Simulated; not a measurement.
# SnGeO4: the cell at several levels of theory

Aim: relax SnGeO4, rutile host with PBE, r2SCAN and PBEsol and see how far the functionals disagree on the cell. This is a trial cell built on a prototype, not taken from a measured structure, and it needn't be the compound's ground state.

Program: an electronic-structure code. PAW datasets, plane waves, zero pressure. The cell comes from a prototype generator: it can be a known phase or a hypothetical one. Spin polarisation is off.

### 1 The cell

Space group Cmmm (No. 65), orthorhombic; a = 6.564 Å, b = 6.564 Å, c = 3.124 Å in the conventional setting, 11.22 Å³ an atom. Sn has 6 O at 2.01–2.02 Å; Ge has 6 O at 2.01–2.02 Å; O has 1 Sn at 2.01 Å and 2 Ge at 2.02 Å; O has 1 Ge at 2.01 Å and 2 Sn at 2.02 Å.

Coordinates:

```
Sn Ge O
1.0
     3.28194   -3.28194    0.00000
     3.28194    3.28194    0.00000
     0.00000    0.00000    3.12440
Sn Ge O
1 1 4
Direct
  0.50000 0.50000 0.50000
  0.00000 0.00000 0.00000
  0.19403 0.19403 0.50000
  0.80597 0.80597 0.50000
  0.69403 0.30597 0.00000
  0.30597 0.69403 0.00000
```

### 2 PBE: cell and atoms

Input file input.yaml:

```yaml
crystal:
  lattice:
    - [3.28194133, -3.28194133, 0.0]
    - [3.28194133, 3.28194133, 0.0]
    - [0.0, 0.0, 3.12439637]
  atoms:
    - { symbol: Sn, position: [0.5, 0.5, 0.5] }
    - { symbol: Ge, position: [0.0, 0.0, 0.0] }
    - { symbol: O, position: [0.1940277, 0.1940277, 0.5] }
    - { symbol: O, position: [0.8059723, 0.8059723, 0.5] }
    - { symbol: O, position: [0.6940277, 0.3059723, 0.0] }
    - { symbol: O, position: [0.3059723, 0.6940277, 0.0] }
kpoints:
  mp_grid: { grid: [6, 6, 8] }
hamiltonian:
  xc: pbe
scf:
  occupations: { method: fermi_dirac, width: 0.02 }
relax:
  f_tol: 0.005
  cell: {}
```

Command:

```bash
> dft run input.yaml --threads 4 --pin off --max-ram 6451MiB --backend cpu --events-out ev --progress --plain --runs-dir out
```

Output:

```text
Warning: RAYON_NUM_THREADS=4 ignored (pool sized by the plan → 4); use --threads N
Engine: dft, aarch64-unknown-linux-gnu
Pseudopotentials: kind: paw
Pseudopotential: Sn, paw, valence charge 14, recommended cutoff 420 eV (normal), Sn.paw
Pseudopotential: Ge, paw, valence charge 14, recommended cutoff 420 eV (normal), Ge.paw
Pseudopotential: O, paw, valence charge 6, recommended cutoff 420 eV (normal), O.paw
Functional definition: PBE
  parameter kappa = 0.804
  parameter beta = 0.06672455060314922
  exchange = pbe_x(kappa = kappa, mu = beta*pi^2/3)
  correlation = pbe_c(beta = beta)
Crystal: 6 atoms, lattice volume = 67.307 Å³
Basis set: ecut = 420 eV, 1283 PW (Γ), exchange–correlation on 64×64×48 points (8 copies of the dense FFT grid, shifted against one another)
Bands: 32, of which v1, the nominal top of the filled ones, is band 26 counted from 1 (25 counted from 0)
Symmetry: 8 space group operations
Space group: Cmmm (ITA 65), of the structure as read, at distance tolerance 4.1e-5 Å
k-points: 65 of 288
Non-local potential: Sn, projectors of the file, l = 0: 2, l = 1: 2, l = 2: 2, l = 3: 2
Non-local potential: Ge, projectors of the file, l = 0: 2, l = 1: 2, l = 2: 3, l = 3: 1
Non-local potential: O, projectors of the file, l = 0: 2, l = 1: 2, l = 2: 1
PAW form: soft (Blöchl's): semilocal exchange-correlation on the pseudo side does not see the compensation charge
PAW one-centre angular grid: Sn, 590 points (default); XC on 64 Gauss nodes
PAW one-centre angular grid: Ge, 590 points (default); XC on 64 Gauss nodes
PAW one-centre angular grid: O, 110 points (default); XC on 64 Gauss nodes
Initial density: superposition of atomic densities (neutral atoms: chi_scale 0, normalization atom), corrected by the library's trained network
Initial wavefunctions: pseudopotential atomic-orbital guess
Functional: x = pbe(κ = 0.804, μ = 0.2195149727645171), c = pbe(β = 0.06672455060314922)
SCF iter   1: F=—  HF=-12587.946481 eV  |F-HF|=—  |Δ(HF+E_count)|=         —  Δρ=1.76e-3  dr2=8.85e-4  ethr=1.77e-3  ⟨swp⟩=6.1  Hψ=9348  notcnv=0
preconditioner: auto → Resta (q_TF=auto, 2.613 Å⁻¹)  ε∞=3.6  [insulator: Δε(μ)=0.498 eV  Ē_g=20.359 eV  σ=0.020 eV  W_gap=1.00  n_scr=18 (ndim 8)  ℏωp=32.6 eV  f_vac=0.023  D(μ)=0.00/eV (n_scr^D=0)  ε∞_Penn≈3.6]
SCF iter   2: F=—  HF=-12587.946848 eV  |F-HF|=—  |Δ(HF+E_count)|=   3.67e-4  Δρ=8.54e-4  dr2=2.34e-4  ethr=1.70e-6  ⟨swp⟩=2.0  Hψ=4348  notcnv=0  defer=62
SCF iter   3: F=—  HF=-12587.947152 eV  |F-HF|=—  |Δ(HF+E_count)|=   3.04e-4  Δρ=4.66e-4  dr2=9.73e-5  ethr=4.49e-7  ⟨swp⟩=2.0  Hψ=3674  notcnv=0  defer=62
SCF iter   4: F=—  HF=-12587.947141 eV  |F-HF|=—  |Δ(HF+E_count)|=   1.13e-5  Δρ=1.04e-4  dr2=5.29e-6  ethr=1.87e-7  ⟨swp⟩=2.0  Hψ=3667  notcnv=0  defer=62
SCF iter   5: F=—  HF=-12587.947146 eV  |F-HF|=—  |Δ(HF+E_count)|=   5.26e-6  Δρ=7.55e-5  dr2=2.83e-6  ethr=1.02e-8  ⟨swp⟩=2.0  Hψ=3668  notcnv=0  defer=62
SCF iter   6: F=—  HF=-12587.947144 eV  |F-HF|=—  |Δ(HF+E_count)|=   1.80e-6  Δρ=2.76e-5  dr2=2.55e-7  ethr=5.45e-9  ⟨swp⟩=2.0  Hψ=3673  notcnv=0  defer=62
SCF iter   7: F=-12587.947144 eV  HF=-12587.947144 eV  |F-HF|=8.82e-9  |Δ(HF+E_count)|=   1.31e-7  Δρ=7.67e-6  dr2=2.61e-8  ethr=1.92e-10  ⟨swp⟩=4.7  Hψ=7055  notcnv=0
SCF 1 converged in 7 iterations: F = -12587.947144 eV  dr2 = 2.61e-8
relax step   1: F+E_penalty+E_count = -12587.94714412 eV  Δ(F+E_penalty+E_count) = +0.000e0 eV  max|allowed force component| = 2.601e0 eV/Å  Δτ_max = 0.0000 Å  P = +1.395 GPa  Ω = 67.307 Å³  (7 SCF iters, dr2 threshold 1.00e-7 eV, accepted)
Crystal: 6 atoms, lattice volume = 67.752 Å³
Basis set: ecut = 420 eV, 1299 PW (Γ), exchange–correlation on 64×64×48 points (8 copies of the dense FFT grid, shifted against one another)
Initial density: handed on by an earlier stage of this run
Initial wavefunctions: those handed on with the density
iter 1 solved again at ethr=8.76e-5 eV; its pass at ethr=3.10e-3 eV (dr2=4.56e-2 eV) is discarded
SCF iter   1: F=—  HF=-12588.349039 eV  |F-HF|=—  |Δ(HF+E_count)|=         —  Δρ=1.20e-2  dr2=4.66e-2  ethr=8.76e-5  ⟨swp⟩=1.6  Hψ=10649  notcnv=0
preconditioner: auto → Resta (q_TF=auto, 2.611 Å⁻¹)  ε∞=3.5  [insulator: Δε(μ)=0.487 eV  Ē_g=20.389 eV  σ=0.020 eV  W_gap=1.00  n_scr=18 (ndim 8)  ℏωp=32.5 eV  f_vac=0.030  D(μ)=0.00/eV (n_scr^D=0)  ε∞_Penn≈3.5]
SCF iter   2: F=—  HF=-12588.341400 eV  |F-HF|=—  |Δ(HF+E_count)|=   7.64e-3  Δρ=5.87e-3  dr2=8.41e-3  ethr=8.76e-5  ⟨swp⟩=2.3  Hψ=3044  notcnv=0
SCF iter   3: F=—  HF=-12588.340966 eV  |F-HF|=—  |Δ(HF+E_count)|=   4.35e-4  Δρ=2.40e-3  dr2=2.51e-3  ethr=1.62e-5  ⟨swp⟩=2.1  Hψ=3199  notcnv=0
SCF iter   4: F=—  HF=-12588.340582 eV  |F-HF|=—  |Δ(HF+E_count)|=   3.84e-4  Δρ=5.18e-4  dr2=7.79e-5  ethr=4.83e-6  ⟨swp⟩=2.0  Hψ=3111  notcnv=0
SCF iter   5: F=—  HF=-12588.340636 eV  |F-HF|=—  |Δ(HF+E_count)|=   5.45e-5  Δρ=9.50e-5  dr2=6.38e-6  ethr=1.50e-7  ⟨swp⟩=2.8  Hψ=3873  notcnv=0
SCF iter   6: F=—  HF=-12588.340637 eV  |F-HF|=—  |Δ(HF+E_count)|=   1.50e-7  Δρ=3.81e-5  dr2=7.05e-7  ethr=1.23e-8  ⟨swp⟩=2.0  Hψ=3487  notcnv=0
SCF iter   7: F=-12588.340637 eV  HF=-12588.340637 eV  |F-HF|=1.14e-9  |Δ(HF+E_count)|=   4.37e-7  Δρ=1.38e-5  dr2=1.04e-7  ethr=1.15e-9  ⟨swp⟩=4.2  Hψ=6563  notcnv=0
SCF 2 converged in 7 iterations: F = -12588.340637 eV  dr2 = 1.04e-7
relax step   2: F+E_penalty+E_count = -12588.34063699 eV  Δ(F+E_penalty+E_count) = -3.935e-1 eV  max|allowed force component| = 5.511e-1 eV/Å  Δτ_max = 0.0679 Å  P = -2.731 GPa  Ω = 67.752 Å³  energy of the carried Pulay correction = -2.259e-3 eV  (7 SCF iters, dr2 threshold 6.00e-7 eV, accepted)
Crystal: 6 atoms, lattice volume = 66.658 Å³
Basis set: ecut = 420 eV, 1287 PW (Γ), exchange–correlation on 64×64×48 points (8 copies of the dense FFT grid, shifted against one another)
iter 1 solved again at ethr=2.38e-5 eV; its pass at ethr=3.10e-3 eV (dr2=1.24e-2 eV) is discarded
SCF iter   1: F=—  HF=-12588.386671 eV  |F-HF|=—  |Δ(HF+E_count)|=         —  Δρ=5.19e-3  dr2=1.26e-2  ethr=2.38e-5  ⟨swp⟩=2.1  Hψ=11085  notcnv=0
preconditioner: auto → Resta (q_TF=auto, 2.618 Å⁻¹)  ε∞=3.5  [insulator: Δε(μ)=0.700 eV  Ē_g=20.577 eV  σ=0.020 eV  W_gap=1.00  n_scr=18 (ndim 8)  ℏωp=32.8 eV  f_vac=0.025  D(μ)=0.00/eV (n_scr^D=0)  ε∞_Penn≈3.5]
SCF iter   2: F=—  HF=-12588.383822 eV  |F-HF|=—  |Δ(HF+E_count)|=   2.85e-3  Δρ=2.03e-3  dr2=1.40e-3  ethr=2.38e-5  ⟨swp⟩=2.0  Hψ=3193  notcnv=0
SCF iter   3: F=—  HF=-12588.383737 eV  |F-HF|=—  |Δ(HF+E_count)|=   8.41e-5  Δρ=8.04e-4  dr2=2.33e-4  ethr=2.68e-6  ⟨swp⟩=2.6  Hψ=3138  notcnv=0
SCF iter   4: F=—  HF=-12588.383789 eV  |F-HF|=—  |Δ(HF+E_count)|=   5.19e-5  Δρ=1.71e-4  dr2=1.38e-5  ethr=4.47e-7  ⟨swp⟩=2.2  Hψ=2972  notcnv=0
SCF iter   5: F=—  HF=-12588.383794 eV  |F-HF|=—  |Δ(HF+E_count)|=   4.74e-6  Δρ=7.73e-5  dr2=3.87e-6  ethr=2.65e-8  ⟨swp⟩=2.0  Hψ=3770  notcnv=0
SCF iter   6: F=-12588.383794 eV  HF=-12588.383794 eV  |F-HF|=6.91e-8  |Δ(HF+E_count)|=   2.20e-7  Δρ=3.25e-5  dr2=5.28e-7  ethr=1.15e-9  ⟨swp⟩=3.2  Hψ=8343  notcnv=0
SCF 3 converged in 6 iterations: F = -12588.383794 eV  dr2 = 5.28e-7
relax step   3: F+E_penalty+E_count = -12588.38379422 eV  Δ(F+E_penalty+E_count) = -4.316e-2 eV  max|allowed force component| = 1.127e-1 eV/Å  Δτ_max = 0.0241 Å  P = +0.379 GPa  Ω = 66.658 Å³  energy of the carried Pulay correction = +3.318e-3 eV  (6 SCF iters, dr2 threshold 6.00e-7 eV, accepted)
[... 9 lines left out ...]
relax step   4: F+E_penalty+E_count = -12588.38411140 eV  Δ(F+E_penalty+E_count) = -3.172e-4 eV  max|allowed force component| = 1.831e-2 eV/Å  Δτ_max = 0.0054 Å  P = +0.032 GPa  Ω = 66.781 Å³  energy of the carried Pulay correction = +2.687e-3 eV  (5 SCF iters, dr2 threshold 6.00e-7 eV, accepted)
[... 8 lines left out ...]
relax step   5: F+E_penalty+E_count = -12588.38394944 eV  Δ(F+E_penalty+E_count) = +1.620e-4 eV  max|allowed force component| = 1.192e-2 eV/Å  Δτ_max = 0.0010 Å  P = -0.081 GPa  Ω = 66.825 Å³  energy of the carried Pulay correction = +2.460e-3 eV  (4 SCF iters, dr2 threshold 1.20e-7 eV, accepted)
[... 8 lines left out ...]
relax step   6: F+E_penalty+E_count = -12588.38408997 eV  Δ(F+E_penalty+E_count) = -1.405e-4 eV  max|allowed force component| = 4.449e-3 eV/Å  Δτ_max = 0.0003 Å  P = -0.008 GPa  Ω = 66.802 Å³  energy of the carried Pulay correction = +2.579e-3 eV  (4 SCF iters, dr2 threshold 6.81e-8 eV, accepted)
[... 9 lines left out ...]
relax step   7: F+E_penalty+E_count = -12588.38258338 eV  Δ(F+E_penalty+E_count) = +1.507e-3 eV  max|allowed force component| = 5.404e-3 eV/Å  Δτ_max = 0.0000 Å  P = -0.040 GPa  Ω = 66.802 Å³  stress off target by 2.18e-1 GPa  SCF on the basis re-selected at this cell (its energy is not comparable with the rows above)  (6 SCF iters)
[... 9 lines left out ...]
relax step   8: F+E_penalty+E_count = -12588.38264017 eV  Δ(F+E_penalty+E_count) = -5.679e-5 eV  max|allowed force component| = 6.071e-3 eV/Å  Δτ_max = 0.0000 Å  P = +0.008 GPa  Ω = 66.797 Å³  energy of the carried Pulay correction = +8.096e-6 eV  (4 SCF iters, dr2 threshold 1.19e-7 eV, accepted)
[... 7 lines left out ...]
relax step   9: F+E_penalty+E_count = -12588.38259832 eV  Δ(F+E_penalty+E_count) = +4.185e-5 eV  max|allowed force component| = 3.033e-4 eV/Å  Δτ_max = 0.0003 Å  P = +0.003 GPa  Ω = 66.805 Å³  energy of the carried Pulay correction = -3.964e-5 eV  (4 SCF iters, dr2 threshold 2.30e-9 eV, accepted)
iter 1 solved again at ethr=2.49e-8 eV; its pass at ethr=3.10e-3 eV (dr2=1.29e-5 eV) is discarded
SCF iter   1: F=—  HF=-12588.382531 eV  |F-HF|=—  |Δ(HF+E_count)|=         —  Δρ=7.25e-6  dr2=5.95e-9  ethr=2.49e-8  ⟨swp⟩=3.1  Hψ=15176  notcnv=0
preconditioner: auto → Resta (q_TF=auto, 2.617 Å⁻¹)  ε∞=3.5  [insulator: Δε(μ)=0.669 eV  Ē_g=20.540 eV  σ=0.020 eV  W_gap=1.00  n_scr=18 (ndim 8)  ℏωp=32.8 eV  f_vac=0.028  D(μ)=0.00/eV (n_scr^D=0)  ε∞_Penn≈3.5]
SCF iter   2: F=—  HF=-12588.382576 eV  |F-HF|=—  |Δ(HF+E_count)|=   4.53e-5  Δρ=3.74e-6  dr2=1.97e-9  ethr=1.14e-11  ⟨swp⟩=3.0  Hψ=4506  notcnv=0
SCF iter   3: F=—  HF=-12588.382576 eV  |F-HF|=—  |Δ(HF+E_count)|=   3.13e-9  Δρ=1.60e-6  dr2=5.03e-10  ethr=3.79e-12  ⟨swp⟩=2.0  Hψ=3769  notcnv=0
SCF iter   4: F=-12588.382576 eV  HF=-12588.382576 eV  |F-HF|=1.09e-11  |Δ(HF+E_count)|=  6.98e-10  Δρ=3.76e-7  dr2=5.69e-11  ethr=1.00e-12  ⟨swp⟩=3.2  Hψ=7995  notcnv=0
SCF 10 converged in 4 iterations: F = -12588.382576 eV  dr2 = 5.69e-11
relax step  10: F+E_penalty+E_count = -12588.38257639 eV  Δ(F+E_penalty+E_count) = +2.194e-5 eV  max|allowed force component| = 3.419e-4 eV/Å  Δτ_max = 0.0000 Å  P = +0.003 GPa  Ω = 66.805 Å³  stress off target by 1.04e-2 GPa  SCF on the basis re-selected at this cell (its energy is not comparable with the rows above)  (4 SCF iters)
basis re-selected at this cell: Δ(F+E_penalty+E_count) = +2.194e-5 eV, ΔP = +0.001 GPa vs the last step (what re-selecting the basis moved, of the pressure what is left beyond the Pulay correction that the steps carried, after the strain that the cell walked since its last selection, with what the two solves' SCF thresholds leave and, on support functions, any second-order correction that the steps lacked; it is no measure of the basis error at this ecutwfc). This SCF's stress stands 1.04e-2 GPa from its target on what of the cell is left free (relax.cell.stress_tol is 5.00e-2 GPa) and its largest allowed force component is 3.42e-4 eV/Å (relax.f_tol is 5.00e-3 eV/Å): within both
SCF converged after 4 iterations
Free energy (F): -12588.382576 eV
Harris-Foulkes:  -12588.382576 eV  (|F-HF|=1.09e-11)
Internal energy: -12588.382576 eV  (E = F + TS)
E sigma→0 (E₀):  -12588.382576 eV
Fermi energy:    9.546740 eV
--- Per-component energies (eV) ---
  E_band       = -188.857240
  E_kinetic    = 1002.961605
  E_local      = -4314.860826  (includes V_loc(G=0)·N_el)
  E_nonlocal   = 588.240495
  E_hartree    = 1954.481603
  E_xc         = -748.393671
  E_vxc        = -532.530523  (∫ρ·V_xc dr)
  E_paw        = -6808.087047  (= ΣΔE_a)
  E_vpaw       = -841.641444  (= ΣTr[D̂ρ^β])
  E_aug_tail   = 0.010117  (compensation charges beyond the density's cutoff)
  E_ewald      = -4262.734852
  E_smearing   = -0.000000  (= −TS)
  E_closure    = 0.000000  (closes the sum)
  Σ components = -12588.382576   (vs F -12588.382576, Δ=0.00e0)
--- Forces (eV/Å), atoms counted from 1 ---
  atom   1  Sn     0.00000000     0.00000000     0.00000000
  atom   2  Ge    -0.00000000     0.00000000     0.00000000
  atom   3  O     -0.00034186     0.00000000     0.00000000
  atom   4  O      0.00034186     0.00000000     0.00000000
  atom   5  O      0.00000000     0.00004149     0.00000000
  atom   6  O      0.00000000    -0.00004149     0.00000000
  max |Σ_I F_I| component: 5.42e-20 eV/Å
--- Stress (GPa, compression-positive) ---
        0.010370       0.000000       0.000000
        0.000000       0.005909       0.000000
        0.000000       0.000000      -0.006166
  P = ⅓ Tr σ = 0.0034 GPa (0.034 kbar)
--- Relaxed structure (8 steps of the walk, 8 accepted, 2 SCFs on fresh bases) ---
  F+E_penalty+E_count = -12588.38257639 eV   max|allowed force component| = 3.419e-4 eV/Å   (the final SCF, on the basis selected at the relaxed cell)
  cell:  # Å, volume = 66.8055 Å³
    - [3.3210143556964975, -3.263113153174241, 0.0]
    - [3.3210143556964975, 3.263113153174241, 0.0]
    - [0.0, 0.0, 3.0823298863884934]
  atoms:
    - { symbol: Sn, position: [0.5, 0.5, 0.5] }
    - { symbol: Ge, position: [-1.293886173431857e-19, 5.7536640478140005e-19, 0.0] }
    - { symbol: O, position: [0.18280615723918076, 0.18280615723918076, 0.5] }
    - { symbol: O, position: [0.8171938427608192, 0.8171938427608192, 0.5] }
    - { symbol: O, position: [0.707252873955572, 0.29274712604442776, 0.0] }
    - { symbol: O, position: [0.29274712604442776, 0.707252873955572, 0.0] }
```

Wall time 18 s (4 threads of Arm Neoverse V2, shared host); peak memory 0.46 GiB.

Ionic steps:

```tsv
step	energy change (meV/atom)	largest force (eV/Å)	pressure (GPa)	volume (Å³/atom)
1	0.0	2.6013	1.40	11.218
2	-65.6	0.5511	-2.73	11.292
3	-72.8	0.1127	0.38	11.110
4	-72.8	0.0183	0.03	11.130
5	-72.8	0.0119	-0.08	11.138
6	-72.8	0.0044	-0.01	11.134
7	-72.6	0.0054	-0.04	11.134
8	-72.6	0.0061	0.01	11.133
9	-72.6	0.0003	0.00	11.134
10	-72.6	0.0003	0.00	11.134
```

Step 7 solves the same cell on a plane-wave basis chosen anew, so the energy can jump there without a move.

The table lists every geometry solved, with passes on a fresh basis, whose energies don't compare exactly with the rows above.

```
                       before   after   change
                a (Å)   6.564   6.526  -0.57 %
                b (Å)   6.564   6.642  +1.19 %
                c (Å)   3.124   3.082  -1.35 %
     volume (Å³/atom)  11.218  11.134  -0.74 %
shortest distance (Å)   2.008   1.911  -4.87 %
          space group    Cmmm    Cmmm     same
```

(Continued in part 2 of 3.)
